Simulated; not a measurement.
# CaCl2: a line through a two-coordinate scan

Aim: follow the energy of CaCl2 (Fm-3m, No. 225; 3 atoms in the cell) along one coordinate, amplitude of mode 4 (157 cm⁻¹), with the other held at amplitude of mode 5 (157 cm⁻¹) = 0.000 Å.

Computed with an electronic-structure code (DFT r2SCAN, scalar-relativistic, plane waves, PAW, unless a step's input says otherwise).

3 further runs of the same task are left out: 3 set aside as unsound or not needed.

### 1 Starting point

Symmetry: Fm-3m, No. 225, cubic system. Conventional cell: a = 6.700 Å, b = 6.700 Å, c = 6.700 Å, α = 90.00°, β = 90.00°, γ = 90.00°. Around Ca (site symmetry m-3m) lie 8 Cl at 2.90 Å. Cl (site symmetry -43m) is surrounded by 4 Ca at 2.90 Å.

As a file:

```
CELL_PARAMETERS angstrom
0.00000 3.34995 3.34995
3.34995 0.00000 3.34995
3.34995 3.34995 0.00000
ATOMIC_POSITIONS crystal
Ca 0.00000 0.00000 0.00000
Cl 0.25000 0.25000 0.25000
Cl 0.75000 0.75000 0.75000
```

It goes back to an entry of the Materials Project, which need not be the stable form.

This cell was relaxed beforehand with the same method: volume 25.06 Å³/atom, gap on the mesh 5.36 eV.

### 2 What is varied

The energy is mapped over two normal modes frozen in (zone-centre modes of the cell shown).

- amplitude of mode 4 (157 cm⁻¹), largest displacement: 11 values from −0.230 to 0.230 Å
- amplitude of mode 5 (157 cm⁻¹), largest displacement: 11 values from −0.230 to 0.230 Å

Nothing else is relaxed (the cell and all other modes fixed). Energies count from the relaxed high-symmetry cell. Points are written as (first, second).

The modes come from a phonon run on the reference cell, made beforehand.

Displacement patterns for an amplitude of 1 (Å):

```csv
atom,x1,y1,z1,x2,y2,z2
Ca1,1.000,0.000,0.000,0.000,1.000,0.000
Cl2,-0.565,0.000,0.000,0.000,-0.565,0.000
Cl3,-0.565,0.000,0.000,0.000,-0.565,0.000
```

### 3 The run at (−0.230 Å, 0.000 Å)

Input file input.yaml:

```yaml
crystal:
  lattice:
    - [0.0, 3.3499451925, 3.3499451925]
    - [3.3499451925, 0.0, 3.3499451925]
    - [3.3499451925, 3.3499451925, 0.0]
  atoms:
    - { symbol: Ca, position: [0.0343289198, -0.0343289198, -0.0343289198] }
    - { symbol: Cl, position: [0.2305947186, 0.2694052814, 0.2694052814] }
    - { symbol: Cl, position: [0.7305947186, 0.7694052814, 0.7694052814] }
basis:
  ecutwfc: 500
kpoints:
  mp_grid: { grid: [6, 6, 6] }
hamiltonian:
  xc: r2scan
scf:
  occupations: { method: gaussian, width: 0.05 }
output:
  forces: true
  stress: true
  eigenvalues: true
```

Started as:

```console
$ dft run input.yaml --threads 1 --pin off --max-ram 2048MiB --backend cpu --events-out ev --progress --plain --runs-dir out
```

Further runs follow: the other points of the line.

Before running it: what results should come out? Wanted: for each run, amplitude of mode 4; energy; slope; pressure; largest force on an atom.

As calculated:

| amplitude of mode 4 (157 cm⁻¹), largest displacement (Å) | step | energy (meV) | slope (meV per Å) | pressure (GPa) | largest force on an atom (eV/Å) |
| --- | --- | --- | --- | --- | --- |
| −0.230 | 3 | 153 | −1360 | 1.72 | 0.87 |
| −0.184 | 4 | 97 | −1075 | 1.11 | 0.69 |
| −0.138 | 5 | 54 | −796 | 0.64 | 0.51 |
| −0.092 | 6 | 24 | −526 | 0.29 | 0.34 |
| −0.046 | 7 | 6 | −261 | 0.09 | 0.17 |
| 0.000 | – | 0 | 0 | 0.01 | 0.00 |
| 0.046 | – | 6 | 261 | 0.09 | 0.17 |
| 0.092 | – | 24 | 526 | 0.29 | 0.34 |
| 0.138 | – | 54 | 796 | 0.64 | 0.51 |
| 0.184 | – | 97 | 1075 | 1.11 | 0.69 |
| 0.230 | – | 153 | 1360 | 1.72 | 0.87 |

Energies count from the relaxed high-symmetry cell. Rows without a step come from runs not printed here or follow by symmetry. Slopes come from the forces (and the stress, where the cell changes), not from differences of energies.

Along the line the energy is lowest at 0.000 Å, 0 meV from the zero. Energies and slopes round the minimum, fitted together, put the minimum at 0.0000 Å, with a curvature of about 5700 meV per Å². The highest point computed, at −0.230 Å, lies 153 meV above the lowest. This is one cut through a surface in two coordinates; it holds the lowest point sampled, which need not be a minimum.

Time and hardware: 7 timed runs behind this (inputs of 3 atoms) took 4.9 s to 4.5 min of wall time each (median 7.3 s), on one thread of Arm Neoverse V2. Among them: r2SCAN single point (4 runs), 7.2 to 9.4 s each; r2SCAN cell relaxation, 9.4 s. The times give a sense of scale, and aren't a controlled comparison. The hosts were shared, so the times are rough. The program was a development build.
